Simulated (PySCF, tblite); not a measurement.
# C₄H₁₃BN₂: geometry, infrared bands and NMR shifts

Aim: predict the infrared bands and NMR shifts of C₄H₁₃BN₂ (`CC1(C)C[B@H-](N)[NH2+]1`).

Programs: tblite 0.8.0 and PySCF 2.14.0, with density-fitted response routines of our own. Each step states its level of theory. These are calculated values for one molecule in the gas phase, unless marked as measured. Atoms count from 0, in the outputs and in this text.

## (1) Starting geometry

20 atoms, charge 0, multiplicity 1; geometry from: force field or distance geometry start.

Bonds of the start (Å): C0–C1 1.54, C1–C2 1.53, C1–C3 1.54, C3–B4 1.61, B4–N5 1.53, B4–N6 1.53, N6–C1 1.49, C0–H7 1.11, C0–H8 1.11, C0–H9 1.10, C2–H10 1.11, C2–H11 1.11, C2–H12 1.12, C3–H13 1.11, C3–H14 1.10, B4–H15 1.19, N5–H16 1.05, N5–H17 1.04, N6–H18 1.05, N6–H19 1.06.

## (2) Geometry optimisation with GFN2-xTB

Job settings and geometry (Å):

```
{"job": {"kind": "relax", "xc": "GFN2-xTB", "basis": "xTB"}, "charge": 0, "multiplicity": 1}
C     -1.070900     1.404800     0.634500
C     -0.650100     0.095600    -0.050700
C     -1.854800    -0.676100    -0.595000
C      0.449000     0.316000    -1.110800
B      1.344400    -0.600100    -0.137900
N      2.506900     0.191900     0.465400
N      0.183200    -0.746100     0.846700
H     -1.589800     2.067300    -0.094000
H     -1.768100     1.190400     1.477300
H     -0.203300     1.953300     1.041200
H     -2.571700    -0.920000     0.222700
H     -1.551500    -1.623500    -1.083100
H     -2.398900    -0.049100    -1.341000
H      0.816700     1.355700    -1.186000
H      0.245700    -0.173500    -2.077100
H      1.678000    -1.636500    -0.618200
H      2.964500    -0.422200     1.182500
H      3.216000     0.334000    -0.288800
H     -0.139400    -1.740000     0.922300
H      0.388900    -0.311200     1.786800
```

Run with:

```console
$ OMP_NUM_THREADS=1 python probes_run.py task.json out
```

One launch serves the whole session: the jobs run in the order shown.

The program printed:

```text
step      E/eV     max force
  0    -605.61624    2.701
  1    -605.88247    1.251
  2    -605.96963    0.659
  3    -606.01561    0.445
  4    -606.04784    0.473
  5    -606.07958    0.473
  6    -606.10267    0.342
  7    -606.11479    0.213
  8    -606.12039    0.194
  9    -606.12473    0.189
 10    -606.12887    0.159
 11    -606.13254    0.145
 12    -606.13585    0.164
 13    -606.13949    0.208
 14    -606.14427    0.203
 15    -606.14990    0.229
 16    -606.15559    0.189
 17    -606.16115    0.222
 18    -606.16739    0.243
 19    -606.17555    0.291
 20    -606.18389    0.256
 21    -606.19050    0.206
 22    -606.18339    0.936
 23    -606.19760    0.181
 24    -606.20008    0.140
 25    -606.20734    0.339
 26    -606.21069    0.184
 27    -606.21794    0.182
 28    -606.22260    0.698
 29    -606.23110    0.277
 30    -606.23601    0.174
 31    -606.22850    1.016
 32    -606.24502    0.236
 33    -606.24909    0.210
 34    -606.25849    0.571
 35    -606.26325    0.272
 36    -606.26702    0.189
 37    -606.27683    0.189
 38    -606.28099    0.135
 39    -606.28304    0.151
 40    -606.28494    0.131
 41    -606.28709    0.121
 42    -606.28831    0.074
 43    -606.28942    0.103
 44    -606.29047    0.129
 45    -606.29170    0.134
 46    -606.29327    0.136
 47    -606.29532    0.117
 48    -606.29782    0.112
 49    -606.30028    0.183
 50    -606.30270    0.092
 51    -606.30360    0.530
 52    -606.30678    0.152
 53    -606.30793    0.083
 54    -606.30912    0.173
 55    -606.31010    0.111
 56    -606.31086    0.050
 57    -606.31126    0.056
 58    -606.31184    0.070
 59    -606.31233    0.074
 60    -606.31287    0.066
 61    -606.31341    0.064
 62    -606.31392    0.078
 63    -606.31430    0.051
 64    -606.31459    0.050
 65    -606.31490    0.049
 66    -606.31523    0.044
 67    -606.31550    0.064
 68    -606.31574    0.044
 69    -606.31597    0.037
 70    -606.31621    0.045
 71    -606.31642    0.052
 72    -606.31660    0.049
 73    -606.31675    0.028
 74    -606.31691    0.023
 75    -606.31704    0.034
 76    -606.31714    0.031
 77    -606.31725    0.028
 78    -606.31740    0.029
 79    -606.31760    0.033
 80    -606.31786    0.052
 81    -606.31826    0.056
 82    -606.31938    0.185
 83    -606.31181    0.913
 84    -606.32160    0.135
 85    -606.32365    0.139
 86    -606.29812    1.308
 87    -606.32100    0.511
 88    -606.30649    0.757
 89    -606.32882    0.400
 90    -606.32648    0.868
 91    -606.33987    0.361
 92    -606.34627    0.249
 93    -606.35590    0.536
 94    -606.36457    0.295
 95    -606.37766    0.359
 96    -606.38529    0.338
 97    -606.38057    0.702
 98    -606.37887    0.911
 99    -606.39566    0.196
100    -606.40011    0.130
101    -606.40294    0.171
102    -606.40756    0.183
103    -606.41166    0.129
104    -606.41331    0.094
105    -606.41520    0.119
106    -606.41664    0.133
107    -606.41806    0.119
108    -606.41902    0.090
109    -606.41987    0.089
110    -606.42087    0.087
111    -606.42226    0.080
112    -606.42400    0.115
113    -606.42591    0.116
114    -606.42774    0.119
115    -606.42963    0.121
116    -606.43151    0.085
117    -606.43322    0.108
118    -606.43496    0.104
119    -606.43695    0.091
120    -606.43916    0.091
121    -606.44150    0.139
122    -606.44396    0.189
123    -606.44685    0.165
124    -606.45002    0.139
125    -606.45329    0.119
126    -606.45644    0.126
127    -606.46009    0.172
128    -606.46387    0.257
129    -606.46909    0.291
130    -606.47380    0.232
131    -606.47664    0.115
132    -606.47782    0.106
133    -606.47846    0.097
134    -606.47931    0.094
135    -606.48044    0.078
136    -606.48214    0.111
137    -606.48390    0.103
138    -606.48594    0.108
139    -606.48772    0.094
140    -606.48927    0.081
141    -606.49077    0.089
142    -606.49234    0.102
143    -606.49347    0.088
144    -606.49419    0.049
145    -606.49470    0.045
146    -606.49519    0.042
147    -606.49563    0.061
148    -606.49595    0.039
149    -606.49621    0.038
150    -606.49651    0.033
151    -606.49685    0.047
152    -606.49718    0.050
153    -606.49745    0.043
154    -606.49770    0.034
155    -606.49790    0.024
156    -606.49805    0.019
157    -606.49815    0.017
158    -606.49824    0.025
159    -606.49832    0.025
160    -606.49842    0.027
161    -606.49852    0.021
162    -606.49865    0.023
163    -606.49882    0.030
164    -606.49907    0.037
165    -606.49939    0.042
166    -606.49976    0.046
167    -606.50012    0.042
168    -606.50043    0.030
169    -606.50061    0.025
170    -606.50074    0.021
171    -606.50085    0.021
172    -606.50096    0.020
173    -606.50105    0.017
174    -606.50112    0.015
175    -606.50118    0.016
176    -606.50125    0.017
177    -606.50134    0.026
178    -606.50148    0.036
179    -606.50168    0.043
180    -606.50194    0.042
181    -606.50222    0.043
182    -606.50248    0.037
183    -606.50269    0.052
184    -606.50286    0.037
185    -606.50301    0.030
186    -606.50316    0.022
187    -606.50323    0.019
188    -606.50331    0.013
189    -606.50335    0.015
190    -606.50338    0.016
191    -606.50340    0.013
192    -606.50344    0.011
193    -606.50347    0.014
194    -606.50351    0.017
195    -606.50355    0.022
196    -606.50360    0.020
197    -606.50366    0.017
198    -606.50373    0.020
199    -606.50382    0.026
200    -606.50394    0.035
201    -606.50413    0.046
202    -606.50443    0.052
203    -606.50484    0.052
204    -606.50527    0.042
205    -606.50526    0.130
206    -606.50586    0.049
207    -606.50610    0.033
208    -606.50661    0.083
209    -606.50687    0.073
210    -606.50722    0.041
211    -606.50781    0.093
212    -606.50822    0.062
213    -606.50898    0.089
214    -606.51018    0.174
215    -606.51038    0.093
216    -606.51234    0.105
217    -606.51320    0.143
218    -606.51402    0.083
219    -606.51503    0.206
220    -606.51628    0.149
221    -606.51815    0.116
222    -606.51764    0.348
223    -606.51970    0.244
224    -606.52000    0.246
225    -606.52259    0.141
226    -606.52327    0.224
227    -606.52508    0.136
228    -606.52784    0.355
229    -606.52732    0.373
230    -606.53009    0.325
231    -606.53404    0.229
232    -606.53731    0.122
233    -606.54172    0.254
234    -606.54891    0.278
235    -606.55607    0.369
236    -606.53719    0.777
237    -606.56560    0.279
238    -606.56649    0.504
239    -606.57411    0.176
240    -606.57917    0.141
241    -606.58449    0.170
242    -606.58863    0.123
243    -606.59071    0.303
244    -606.59526    0.246
245    -606.59945    0.226
246    -606.60380    0.150
247    -606.60649    0.112
248    -606.61103    0.179
249    -606.61275    0.178
250    -606.61559    0.157
251    -606.61735    0.108
252    -606.61924    0.108
253    -606.62068    0.144
254    -606.62172    0.090
255    -606.62256    0.069
256    -606.62329    0.077
257    -606.62364    0.056
258    -606.62409    0.045
259    -606.62437    0.046
260    -606.62454    0.040
261    -606.62471    0.030
262    -606.62487    0.027
263    -606.62502    0.027
264    -606.62516    0.027
265    -606.62532    0.028
266    -606.62550    0.027
267    -606.62567    0.023
268    -606.62584    0.023
269    -606.62600    0.028
270    -606.62617    0.025
271    -606.62633    0.032
272    -606.62647    0.040
273    -606.62657    0.043
274    -606.62666    0.043
275    -606.62673    0.037
276    -606.62680    0.035
277    -606.62688    0.028
278    -606.62696    0.018
279    -606.62705    0.016
280    -606.62712    0.015
281    -606.62718    0.016
282    -606.62723    0.016
283    -606.62728    0.010
284    -606.62732    0.010
285    -606.62734    0.010
286    -606.62736    0.011
287    -606.62738    0.009
```

Step by step: (not every step is listed)

| step | energy from step 0 (eV) | largest force (eV/Å) |
| --- | --- | --- |
| 0 | 0.0000 | 2.7015 |
| 1 | -0.2662 | 1.2514 |
| 2 | -0.3534 | 0.6587 |
| 3 | -0.3994 | 0.4452 |
| 4 | -0.4316 | 0.4734 |
| 5 | -0.4633 | 0.4730 |
| 6 | -0.4864 | 0.3421 |
| 7 | -0.4986 | 0.2132 |
| 8 | -0.5042 | 0.1937 |
| 35 | -0.6470 | 0.2720 |
| 62 | -0.6977 | 0.0777 |
| 89 | -0.7126 | 0.4001 |
| 116 | -0.8153 | 0.0854 |
| 143 | -0.8772 | 0.0883 |
| 170 | -0.8845 | 0.0212 |
| 197 | -0.8874 | 0.0174 |
| 224 | -0.9038 | 0.2464 |
| 251 | -1.0011 | 0.1082 |
| 278 | -1.0107 | 0.0176 |
| 282 | -1.0110 | 0.0158 |
| 283 | -1.0110 | 0.0105 |
| 284 | -1.0111 | 0.0103 |
| 285 | -1.0111 | 0.0104 |
| 286 | -1.0111 | 0.0110 |
| 287 | -1.0111 | 0.0086 |

Distances of close pairs at the start and the end, largest changes first:

| bond | before (Å) | after (Å) | change (Å) |
| --- | --- | --- | --- |
| B4–N6 | 1.529 | 3.053 | +1.524 |
| B4–N5 | 1.531 | 1.375 | -0.156 |
| N5–H16 | 1.049 | 1.006 | -0.044 |
| N6–H19 | 1.056 | 1.015 | -0.041 |
| N5–H17 | 1.045 | 1.012 | -0.033 |
| N6–H18 | 1.048 | 1.016 | -0.032 |
| C2–H12 | 1.116 | 1.087 | -0.029 |
| C0–H7 | 1.113 | 1.087 | -0.026 |

The end geometry stands in the next job.

## (3) Infrared spectrum with GFN2-xTB

Job settings and geometry (Å):

```
{"job": {"kind": "ir", "xc": "GFN2-xTB", "basis": "xTB"}, "charge": 0, "multiplicity": 1}
C     -1.526043     1.377486     0.367836
C     -0.497868     0.243595     0.198593
C     -1.213832    -1.008774    -0.312574
C      0.590226     0.677126    -0.797823
B      1.787960    -0.345591    -1.071232
N      2.141544    -1.264683    -0.111696
N      0.129972    -0.093254     1.479858
H     -1.991933     1.620617    -0.583979
H     -2.309627     1.083007     1.066361
H     -1.043202     2.276020     0.751233
H     -1.984898    -1.323147     0.389386
H     -0.501727    -1.818852    -0.435780
H     -1.681459    -0.807199    -1.272508
H      1.032475     1.610370    -0.432458
H      0.094571     0.937165    -1.735149
H      2.396366    -0.290967    -2.075789
H      2.895443    -1.925827    -0.187622
H      1.631353    -1.303539     0.760958
H     -0.581644    -0.347586     2.158338
H      0.627176     0.714711     1.841011
```

The program printed:

```text
mode    cm-1     km/mol
  1     110.6      2.23
  2     113.2      0.23
  3     181.2      2.10
  4     202.7      5.84
  5     234.7      0.37
  6     279.4     11.98
  7     305.9     26.43
  8     329.5      7.11
  9     387.1      5.60
 10     411.7      0.32
 11     431.6      1.02
 12     497.1      5.74
 13     566.9      5.01
 14     671.0    189.65
 15     769.1      6.31
 16     800.0     47.56
 17     842.3     13.13
 18     851.1     25.73
 19     911.0     35.41
 20     943.0     14.99
 21     961.0     71.20
 22     973.7      1.04
 23     985.5      1.57
 24    1017.0     27.21
 25    1076.5      2.91
 26    1096.6     61.51
 27    1109.4     81.14
 28    1166.3     43.03
 29    1270.9     40.86
 30    1303.1     41.74
 31    1315.5     39.37
 32    1385.1     94.80
 33    1400.2      4.62
 34    1415.0      6.06
 35    1479.9      6.82
 36    1490.9      1.92
 37    1493.7      2.81
 38    1505.8      0.62
 39    1507.9      3.83
 40    1519.8    164.08
 41    1559.8     27.08
 42    2584.0    219.93
 43    2933.9     60.00
 44    2983.9     41.43
 45    2999.3     42.19
 46    3009.9     48.98
 47    3013.6     74.83
 48    3033.7     17.57
 49    3044.2     56.32
 50    3060.8     22.26
 51    3375.0     10.21
 52    3397.0     63.28
 53    3404.9     21.43
 54    3509.6      1.13
```

Hardware: 1 thread of Arm Neoverse N1, shared host.

Which atoms move in the most intense modes:

| cm⁻¹ | km/mol | atoms |
| --- | --- | --- |
| 671 | 189.7 | H16 29 %, H17 26 %, N5 16 %, H15 11 % |
| 961 | 71.2 | H19 30 %, H18 17 %, N6 13 % |
| 1109 | 81.1 | H13 33 %, H15 15 %, H14 11 % |
| 1385 | 94.8 | B4 48 %, H16 18 %, H17 15 % |
| 1520 | 164.1 | H17 31 %, H16 26 %, N5 24 %, B4 14 % |
| 2584 | 219.9 | H15 92 % |
| 3014 | 74.8 | H10 88 % |
| 3397 | 63.3 | H17 83 % |

The optimised geometry no longer has the bonds of the starting formula, so what follows describes that rearranged structure.

## (4) NMR shieldings: PBE0/pcSseg-1

Same as in step 3 but for these lines:

```diff
@@ -1,2 +1,2 @@
-{"job": {"kind": "ir", "xc": "GFN2-xTB", "basis": "xTB"}, "charge": 0, "multiplicity": 1}
+{"job": {"kind": "nmr", "xc": "PBE0", "basis": "pcSseg-1"}, "charge": 0, "multiplicity": 1}
 C     -1.526043     1.377486     0.367836
```

With the program's defaults for keys left out, this is: GIAO PBE0/pcSseg-1 NMR shielding, non-relativistic, gas phase.

The program printed:

```text
coarse grid: 15616 points
cycle   1  E = -294.1401026303  dE =  5.878e-01  |g| = 5.881e-01  |ddm| = 3.675e+00
cycle   2  E = -294.1169229577  dE =  2.318e-02  |g| = 6.851e-01  |ddm| = 1.101e+00
cycle   3  E = -294.2263955535  dE = -1.095e-01  |g| = 6.549e-02  |ddm| = 6.131e-01
cycle   4  E = -294.2272153071  dE = -8.198e-04  |g| = 2.956e-02  |ddm| = 7.616e-02
cycle   5  E = -294.2274087957  dE = -1.935e-04  |g| = 5.320e-03  |ddm| = 2.284e-02
cycle   6  E = -294.2274144018  dE = -5.606e-06  |g| = 2.000e-03  |ddm| = 5.850e-03
final grid: 147864 points
cycle   7  E = -294.2645196494  dE = -7.715e-05  |g| = 1.132e-02  |ddm| = 4.943e-02
cycle   8  E = -294.2645039915  dE =  1.566e-05  |g| = 1.401e-02  |ddm| = 2.403e-02
cycle   9  E = -294.2645516269  dE = -4.764e-05  |g| = 9.285e-04  |ddm| = 1.337e-02
cycle  10  E = -294.2645518064  dE = -1.795e-07  |g| = 3.294e-04  |ddm| = 1.145e-03
cycle  11  E = -294.2645518305  dE = -2.415e-08  |g| = 6.619e-05  |ddm| = 2.960e-04
cycle  12  E = -294.2645518313  dE = -8.001e-10  |g| = 3.077e-05  |ddm| = 7.548e-05
converged SCF energy = -294.2645518313

GIAO shielding tensors (ppm)
atom      isotropic    diamagn.    paramagn.     s11        s22        s33       span
  0 C      144.693     247.680    -102.987    122.514    126.801    184.763     62.249
  1 C      133.683     242.026    -108.343    118.496    132.038    150.516     32.020
  2 C      156.705     248.079     -91.374    139.361    144.831    185.924     46.563
  3 C      151.726     249.945     -98.219    130.029    147.346    177.804     47.775
  4 B       60.338     193.240    -132.902     21.650     41.989    117.374     95.724
  5 N      140.338     318.641    -178.304     33.600    165.792    221.622    188.022
  6 N      191.066     317.301    -126.235    159.672    188.349    225.177     65.505
  7 H       30.336      31.078      -0.742     26.784     27.791     36.434      9.650
  8 H       30.685      31.369      -0.684     27.449     28.458     36.147      8.697
  9 H       30.587      31.409      -0.822     27.647     28.478     35.636      7.989
 10 H       30.886      31.818      -0.932     27.532     28.590     36.536      9.003
 11 H       29.716      31.634      -1.917     24.889     29.905     34.355      9.466
 12 H       30.831      31.706      -0.875     27.375     28.358     36.761      9.386
 13 H       30.967      32.630      -1.663     27.812     29.319     35.771      7.959
 14 H       30.542      32.802      -2.260     26.602     29.037     35.987      9.385
 15 H       26.696      29.469      -2.774     25.628     26.125     28.335      2.707
 16 H       27.189      28.861      -1.672     23.456     23.778     34.334     10.878
 17 H       23.614      32.261      -8.648     14.339     24.670     31.832     17.493
 18 H       30.930      33.822      -2.892     25.231     28.453     39.107     13.876
 19 H       30.962      34.115      -3.154     25.728     28.520     38.636     12.908
```

Wall time 67 s (1 thread of Arm Neoverse N1, shared host); peak memory 0.84 GiB.

The references, computed at this level on geometries of the same kind, shield at (ppm): 1H TMS 31.72, 13C TMS 186.9, 15N NH3 267.7, 11B BF3·OEt2 100.1. Their shielding less the atom's gives the shift. The references are single molecules in the gas phase, so shifts against H2O, NH3, PH3, H3PO4 or CFCl3 are not on the usual liquid scales and can be off by tens of ppm. Each atom is listed at this fixed geometry, with no averaging over motion; a spectrum would average atoms that exchange fast.

| atoms | σ (ppm) | δ (ppm) |
| --- | --- | --- |
| C1 | 133.7 | 53.2 |
| C0 | 144.7 | 42.2 |
| C3 | 151.7 | 35.2 |
| C2 | 156.7 | 30.2 |
| H17 | 23.61 | 8.10 |
| H15 | 26.70 | 5.02 |
| H16 | 27.19 | 4.53 |
| H11 | 29.72 | 2.00 |
| H7 | 30.34 | 1.38 |
| H14 | 30.54 | 1.17 |
| H9 | 30.59 | 1.13 |
| H8 | 30.68 | 1.03 |
| H12 | 30.83 | 0.89 |
| H10 | 30.89 | 0.83 |
| H18 | 30.93 | 0.79 |
| H19 | 30.96 | 0.76 |
| H13 | 30.97 | 0.75 |
| B4 | 60.3 | 39.7 |
| N5 | 140.3 | 127.4 |
| N6 | 191.1 | 76.7 |

The run also stored atomic charges by several schemes (e):

| atoms | Mulliken | IAO | Hirshfeld | ESP fit |
| --- | --- | --- | --- | --- |
| C0 | -0.14 | -0.43 | -0.13 | -0.66 |
| C1 | -0.42 | 0.16 | 0.07 | 0.85 |
| C2 | -0.14 | -0.42 | -0.12 | -0.54 |
| C3 | -0.30 | -0.41 | -0.15 | -0.52 |
| B4 | 0.28 | 0.11 | 0.12 | 0.44 |
| N5 | -0.42 | -0.53 | -0.24 | -0.87 |
| N6 | -0.40 | -0.56 | -0.19 | -0.97 |

Mayer bond orders: C0–C1 1.02, C1–C2 1.00, C1–C3 0.99, C3–B4 0.96, B4–N5 1.44, B4–N6 0.00, N6–C1 0.96.


Orbitals, density, ELF and potential are computed afterwards from the orbital file.

Frontier orbitals at PBE0/pcSseg-1, with the share of their density that lies nearest to each atom:

| orbital | energy (eV) | lies on |
| --- | --- | --- |
| HOMO | -6.89 | N6 46 %; C0 9 %; C1 7 % |
| LUMO | 0.99 | B4 27 %; H13, H15 about 10 % each; N5 9 % |

ELF in a plane through or near 7 of the atoms.

Ten even steps from '0' (0.00) to '9' (1.00):
```
0000000000000000000000000000
0000000000000000000000000000
0000000000000000000000000000
0000000000000000000000000000
0000000000000000000000000000
0000000002100100000000000000
0000376226600200000000000000
0000999768710211000588200000
0002999827600255315999700000
0000588647500312667999700000
0000001587354741971887300000
0000001326196595741542000000
0000038981592451158862000000
0000289997454551037861000000
0000189995113651003420000000
0000038982001220000000000000
0000001320000000000000000000
0000000000000000000000000000
0000000000000000000000000000
0000000000000000000000000000
```
The map spans 12.0 Å across and 8.9 Å up, centred on the molecule. Atoms in the plane (x, y in Å): C0 (2.0, -0.5), C1 (0.6, 0.0), C3 (-0.4, -1.1), B4 (-2.0, -0.8), N5 (-2.4, 0.5), H8 (2.7, 0.3), H16 (-3.4, 0.8).

log10 of the density (e/Å³) in the same plane.

Values, 10 rows by 14 columns:
```
-4.0 -4.0 -4.0 -4.0 -4.0 -4.0 -4.0 -4.0 -4.0 -4.0 -4.0 -4.0 -4.0 -4.0
-4.0 -4.0 -4.0 -4.0 -4.0 -4.0 -4.0 -3.6 -3.5 -3.9 -4.0 -4.0 -4.0 -4.0
-4.0 -4.0 -3.7 -2.9 -2.5 -2.5 -2.3 -2.0 -2.0 -2.7 -3.4 -4.0 -4.0 -4.0
-4.0 -3.7 -2.1 -1.2 -0.9 -1.0 -1.3 -1.0 -1.3 -1.9 -2.1 -2.9 -4.0 -4.0
-4.0 -3.3 -1.3  0.2  0.6 -0.3 -1.1  0.0 -0.4 -0.6 -0.4 -1.7 -3.2 -4.0
-4.0 -3.6 -2.0 -0.8  0.2 -0.2 -0.4  0.4  0.2  0.3 -0.2 -1.6 -3.1 -4.0
-4.0 -3.6 -2.3 -0.9 -0.1 -0.1  0.6 -0.1 -0.7  0.0 -0.7 -2.1 -3.4 -4.0
-4.0 -3.7 -2.5 -1.3 -0.8 -1.1 -0.6 -0.7 -1.7 -1.3 -1.7 -2.7 -4.0 -4.0
-4.0 -4.0 -3.2 -2.4 -2.2 -2.3 -2.0 -1.9 -2.6 -2.8 -3.0 -3.8 -4.0 -4.0
-4.0 -4.0 -4.0 -3.9 -3.7 -3.8 -3.6 -3.6 -4.0 -4.0 -4.0 -4.0 -4.0 -4.0
```
The map spans 12.0 Å across and 8.9 Å up, centred on the molecule. Atoms in the plane (x, y in Å): C0 (2.0, -0.5), C1 (0.6, 0.0), C3 (-0.4, -1.1), B4 (-2.0, -0.8), N5 (-2.4, 0.5), H8 (2.7, 0.3), H16 (-3.4, 0.8).

On the surface of density 0.002 e/bohr³ the electrostatic potential runs from -0.76 V near N5 to 1.33 V near H18.

## (5) Results

```
                                   quantity                                                                             value
  strongest single infrared mode (GFN2-xTB)                                                             2584 cm⁻¹, 220 km/mol
               zero-point energy (GFN2-xTB)                                                                    110.4 kcal/mol
     13C shifts against TMS (PBE0/pcSseg-1)                                                        53.2, 42.2, 35.2, 30.2 ppm
      1H shifts against TMS (PBE0/pcSseg-1)  8.10, 5.02, 4.53, 2.00, 1.38, 1.17, 1.13, 1.03, 0.89, 0.83, 0.79, 0.76, 0.75 ppm
11B shifts against BF3·OEt2 (PBE0/pcSseg-1)                                                                          39.7 ppm
     15N shifts against NH3 (PBE0/pcSseg-1)                                                                   127.4, 76.7 ppm
      surface potential, least and greatest                                                                -0.76 V and 1.33 V
```

In words: Over 287 steps the energy fell by 1.011 eV; of the close pairs, B4–N6 changed most, 1.529 to 3.053 Å. No mode is imaginary among the 54: a minimum at this level. The strongest single mode, at 2584 cm⁻¹, moves mainly H15. Unscaled tight-binding wavenumbers are off by several per cent, some by more. Its intensities can rank the bands wrongly. The structure rearranged or came apart on optimisation; the results belong to the end geometry, not to the formula as drawn. Shifts at one fixed geometry are not the observed spectrum, which averages over the motion. At PBE0/pcSseg-1: Shielding is most anisotropic at N5 (span 188 ppm, paramagnetic term -178 ppm).
